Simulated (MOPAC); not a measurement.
**CH4InS (SMILES [CH3][In][SH]): PM6-D3H4**

Aim: the vertical ionisation energy of CH4InS at PM6-D3H4, from 2 runs. 

Program for the calculation: MOPAC 23.2.5.

12 further runs of the same task are left out: 12 set aside as unsound or not needed.

## (1) The structure to begin with

CH4InS: 7 atoms, total charge 0, spin state doublet. As SMILES, `[CH3][In][SH]`. Geometry: optimised at PM6-D3H4. This is one conformer, not always the lowest.

Bond lengths: C1–In2 2.141 Å, In2–S3 2.448 Å, C1–H4 1.099 Å, C1–H5 1.099 Å, C1–H6 1.098 Å, S3–H7 1.350 Å. Angles: C1–In2–S3 112.9°, In2–C1–H4 107.4°, In2–C1–H5 107.4°, In2–C1–H6 107.9°, In2–S3–H7 97.7°, H4–C1–H5 111.2°, H4–C1–H6 111.4°, H5–C1–H6 111.4°.

## (2) The harmonic vibrations at PM6-D3H4

run.mop

```
THERMO FORCE UHF DOUBLET PM6-D3H4 AUX(PRECISION=6) THREADS=1
CH4InS charge 0

C     -0.787961 +1     0.680998 +1    -0.365405 +1
In     0.062551 +1    -0.034828 +1     1.464075 +1
S      1.899405 +1    -1.612480 +1     1.106648 +1
H     -1.166904 +1    -0.191729 +1    -0.915618 +1
H      0.012292 +1     1.185641 +1    -0.924809 +1
H     -1.598510 +1     1.376634 +1    -0.110333 +1
H      1.881094 +1    -1.610047 +1    -0.243684 +1
```

Started as:

```
$ mopac run.mop
```

run.out:

```text
MOPAC v23.2.5
PM6-D3H4 CALCULATION RESULTS
[...]
           Empirical Formula: C H4 In S  =     7 atoms
      MOLECULAR POINT GROUP   :   Cs
[...]
 DIPOLE           X         Y         Z       TOTAL
 POINT-CHG.    -2.263    -3.833    -0.002     4.451
 HYBRID         0.040     0.951     0.001     0.952
 SUM           -2.224    -2.882    -0.002     3.640
          GRADIENT NORM =   0.00997
[...]
          ZERO POINT ENERGY      26.307 KCAL/MOL
[...]
 FREQUENCY            20.38         C 1 -- H 6         +33.7% (999.0%)      0.0%
[...]
 FREQUENCY           108.32         C 1 -- In2         +28.6% (554.4%)      2.4%
[...]
 FREQUENCY          2695.65         C 1 -- H 5         +49.2% ( 72.8%)     98.0%
[...]
 FREQUENCY          2698.02         C 1 -- H 6         +63.7% ( 82.8%)     99.4%
[...]
 FREQUENCY          2704.05         S 3 -- H 7         +98.1% ( 99.2%)    100.0%
[...]
 FREQUENCY          2868.01         C 1 -- H 6         +33.9% ( 54.6%)     98.5%
[...]
   TEMP. (K)   PARTITION FUNCTION   H.O.F.    ENTHALPY  HEAT CAPACITY ENTROPY
                                   KCAL/MOL   CAL/MOLE    CAL/K/MOL  CAL/K/MOL
 298.00  VIB.     0.6678D+02                  1913.3483    11.0821    14.7697
         ROT.     0.1173D+06                   888.2803     2.9808    26.1764
         INT.     0.7833D+07                  2801.6286    14.0629    40.9461
         TRA.     0.2010D+28                  1480.4672     4.9680    41.1707
         TOT.                       14.130    4282.0958    19.0309    82.1168
 200.00  VIB.     0.2177D+02                   968.8601     8.1258    10.9657
         ROT.     0.6449D+05                   596.1613     2.9808    24.9878
[...]
           FORCE CONSTANT IN CARTESIAN COORDINATES (Millidynes/A)
    ATOM   CHEMICAL       X               Y               Z
   NUMBER   SYMBOL  FORCE CONSTANT  FORCE CONSTANT  FORCE CONSTANT
      1       C        4.318701        5.854064        5.717685
      2      In        3.429184        2.618617        0.146971
      3       S        3.769570        3.362093        0.021629
      4       H        0.852002        1.456242        3.084632
      5       H        0.852245        1.456787        3.083845
      6       H        0.869702        3.908704        0.627567
      7       H        3.143977        1.296865        0.013758
[...]
 * JOB ENDED NORMALLY *
[...]
```

Run time: 0.22 s. Hardware: 1 thread of Intel Xeon Platinum 8259CL at 2.50GHz (Skylake/Cascade Lake), shared host.

## (3) The singlet cation: the energy at PM6-D3H4

calc.mop

```
PM6-D3H4 1SCF CHARGE=1 DISP AUX(PRECISION=6) T=10M THREADS=1
PM6-D3H4 energy

C     -0.787961 1     0.680998 1    -0.365405 1
In     0.062551 1    -0.034828 1     1.464075 1
S      1.899405 1    -1.612480 1     1.106648 1
H     -1.166904 1    -0.191729 1    -0.915618 1
H      0.012292 1     1.185641 1    -0.924809 1
H     -1.598510 1     1.376634 1    -0.110333 1
H      1.881094 1    -1.610047 1    -0.243684 1
```

Started as:

```
$ mopac calc.mop
```

calc.out:

```text
MOPAC v23.2.5
PM6-D3H4 CALCULATION RESULTS
[...]
           Empirical Formula: C H4 In S  =     7 atoms
      MOLECULAR POINT GROUP   :   Cs
[...]
     SCF FIELD WAS ACHIEVED
[...]
                              SUM =        227.75186 KCAL/MOL = FINAL HEAT OF FORMATION
          TOTAL ENERGY            =       -396.69739 EV
          ELECTRONIC ENERGY       =       -990.31549 EV
          CORE-CORE REPULSION     =        593.61810 EV
          COSMO AREA              =        119.53 SQUARE ANGSTROMS
          COSMO VOLUME            =        107.63 CUBIC ANGSTROMS
          IONIZATION POTENTIAL    =         14.216143 EV
          HOMO LUMO ENERGIES (EV) =        -14.216 -7.875
          NO. OF FILLED LEVELS    =          8
          MOLECULAR WEIGHT        =        162.9226         POINT GROUP:  Cs
[...]
                             CARTESIAN COORDINATES
   1    C       -0.787961000     0.680998000    -0.365405000
   2   In        0.062551000    -0.034828000     1.464075000
   3    S        1.899405000    -1.612480000     1.106648000
   4    H       -1.166904000    -0.191729000    -0.915618000
   5    H        0.012292000     1.185641000    -0.924809000
   6    H       -1.598510000     1.376634000    -0.110333000
   7    H        1.881094000    -1.610047000    -0.243684000
           Empirical Formula: C H4 In S  =     7 atoms
      MOLECULAR POINT GROUP   :   Cs
[...]
              NET ATOMIC CHARGES AND DIPOLE CONTRIBUTIONS
  ATOM NO.   TYPE          CHARGE      No. of ELECS.   s-Pop       p-Pop       d-Pop
    1          C          -0.463650        4.4636     1.12572     3.33793
    2         In           0.722550        2.2774     1.21619     1.06126
    3          S          -0.055830        6.0558     1.94082     3.97789     0.13711
    4          H           0.198911        0.8011     0.80109
    5          H           0.198919        0.8011     0.80108
    6          H           0.191976        0.8080     0.80802
    7          H           0.207123        0.7929     0.79288
 DIPOLE           X         Y         Z       TOTAL
 POINT-CHG.    -0.945     0.790    -2.312     2.620
 HYBRID        -0.156     0.148     1.797     1.810
 SUM           -1.101     0.939    -0.515     1.536
[...]
 * JOB ENDED NORMALLY *
[...]
```

Run time: 0.04 s. Hardware: 1 thread of Intel Xeon Platinum 8259CL at 2.50GHz (Skylake/Cascade Lake), shared host.

## (4) Results

Level: PM6-D3H4.

| quantity | value |
| --- | --- |
| run 2, PM6-D3H4: heat of formation | 14.1 kcal/mol |
| run 2, PM6-D3H4: lowest harmonic wavenumber | 20 cm⁻¹ |
| run 2, PM6-D3H4: highest harmonic wavenumber | 2868 cm⁻¹ |
| run 2, PM6-D3H4: zero-point energy | 110.1 kJ/mol |
| singlet cation: total energy | -14.57836 Eh |
| singlet cation: HOMO energy | -14.22 eV |
| singlet cation: LUMO energy | -7.88 eV |
| singlet cation: HOMO–LUMO gap | 6.34 eV |
| singlet cation: dispersion energy | -1.40 kJ/mol |
| singlet cation: heat of formation | 227.8 kcal/mol |
| vertical ionisation energy (to the singlet cation) | 9.264 eV |

The vertical ionisation energy comes to 9.26 eV (894 kJ/mol). Only the singlet of the ionised species was computed; a triplet could lie lower. All 15 modes (run 2, PM6-D3H4) are real, though the softest (20 cm⁻¹) is within numerical noise.
